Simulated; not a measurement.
# Cu8O7: the cost of one run

Computed with an electronic-structure code (DFT PBE+U, scalar-relativistic, plane waves, PAW, unless a step's input says otherwise).

1 further run of the same task is left out (set aside as unsound or not needed). Runs told in other sessions of the task aren't counted.

## Step 1: The system as given

It takes space group C2/c (No. 15, monoclinic). Conventional cell: a = 4.173 Å, b = 4.143 Å, c = 5.227 Å, α = 90.00°, β = 90.16°, γ = 90.00°. Cu (site symmetry -1) has 4 O at 1.97 Å in its first shell of neighbours. Around O (site symmetry 2) lie 4 Cu at 1.97 Å.

Cell or atoms stand a little off a more symmetric structure (P4_2/mmc at a tolerance of 0.3 Å), so results at this geometry aren't those of that ideal crystal.

As a file:

```
Cu O
1.0
     2.94013   -0.00937   -0.00207
     0.03053    2.93999   -0.00199
     0.01409    0.01403    5.22740
Cu O
2 2
Direct
  0.50000 0.00000 0.50000
  0.00000 0.50000 0.00000
  0.00085 0.99913 0.25000
  0.99915 0.00087 0.75000
```

It goes back to an entry of the Materials Project, which need not be the stable form.

This cell was relaxed beforehand with the same method: volume 11.30 Å³/atom, gap on the mesh none (metal), site moments up to 0.5 μB.

Its energy, with the smearing taken to zero, is -14380.9646 eV for the 4-atom cell on a 14×14×8 mesh; differences below count from it.

## Step 2: Next cell: 1 of 8 O atoms taken out at random

From a supercell with 8 O sites, 1 are emptied at random; the cell stays neutral and all atoms are shaken by 0.02 Å.

The cell holds 8 Cu, 7 O: a = 5.880 Å, b = 5.880 Å, c = 6.670 Å, α = 115.85°, β = 116.05°, γ = 90.41°.

## Step 3: Relaxation without symmetry, coarse mesh

A cheap relaxation: coarse mesh, no symmetry, loose thresholds.

input.yaml

```yaml
crystal:
  lattice:
    - [5.8802536516, -0.0187418798, -0.0041343214]
    - [-0.0610503765, -5.8799731645, 0.003970407]
    - [-2.9236932212, 2.9353237531, -5.2273195765]
  atoms:
    - { symbol: Cu, position: [0.9943608231, 0.7562612604, 0.5008211899], spin: -0.59 }
    - { symbol: Cu, position: [0.9965000037, 0.25674419, 0.5022773383], spin: -0.59 }
    - { symbol: Cu, position: [0.4941692318, 0.7518978323, 0.4978417721], spin: -0.59 }
    - { symbol: Cu, position: [0.5009569456, 0.2466834701, 0.5024799586], spin: -0.59 }
    - { symbol: Cu, position: [0.003215193, 0.2530575103, 0.0033605067], spin: 0.59 }
    - { symbol: Cu, position: [0.9932486507, 0.7471579937, 0.0014501002], spin: 0.59 }
    - { symbol: Cu, position: [0.5040186386, 0.2561936171, 0.0004841731], spin: 0.59 }
    - { symbol: Cu, position: [0.4966542409, 0.748657951, 0.9987284474], spin: 0.59 }
    - { symbol: O, position: [0.8763303612, 0.3766529894, 0.7512893117] }
    - { symbol: O, position: [0.3723244112, 0.8759124059, 0.747657089] }
    - { symbol: O, position: [0.3718891437, 0.3723544678, 0.748036562] }
    - { symbol: O, position: [0.1223492419, 0.1186796987, 0.2469529264] }
    - { symbol: O, position: [0.1256464211, 0.6296659724, 0.2525172174] }
    - { symbol: O, position: [0.628559498, 0.1256197049, 0.2481805315] }
    - { symbol: O, position: [0.630202446, 0.6268237137, 0.257719297] }
  symmetry: { detect: false }
basis:
  ecutwfc: 420
kpoints:
  mp_grid: { grid: [3, 3, 3], shift: [0.0, 0.0, 0.0] }
hamiltonian:
  xc: pbe
  hubbard: { sites: [{ species: Cu, l: d, u_eff: 4.0 }] }
scf:
  occupations: { method: gaussian, width: 0.1 }
  lower_state_search: "off"
output:
  forces: true
  stress: true
  eigenvalues: true
  populations: true
magnetization:
  spin_polarized: true
relax:
  adjacent_minimum: "off"
  f_tol: 0.04
  max_steps: 50
  cell: { stress_tol: 0.3 }
```

On the command line:

```console
> dft run input.yaml --threads 4 --pin off --max-ram 9216MiB --backend cpu --events-out ev --progress --plain --runs-dir out
```

**Question.** How long does this run take on 4 threads of AMD EPYC 7R43 (Zen 3), shared host, and how much memory does it need?

About 3.7 min, with a peak of 1.2 GiB.
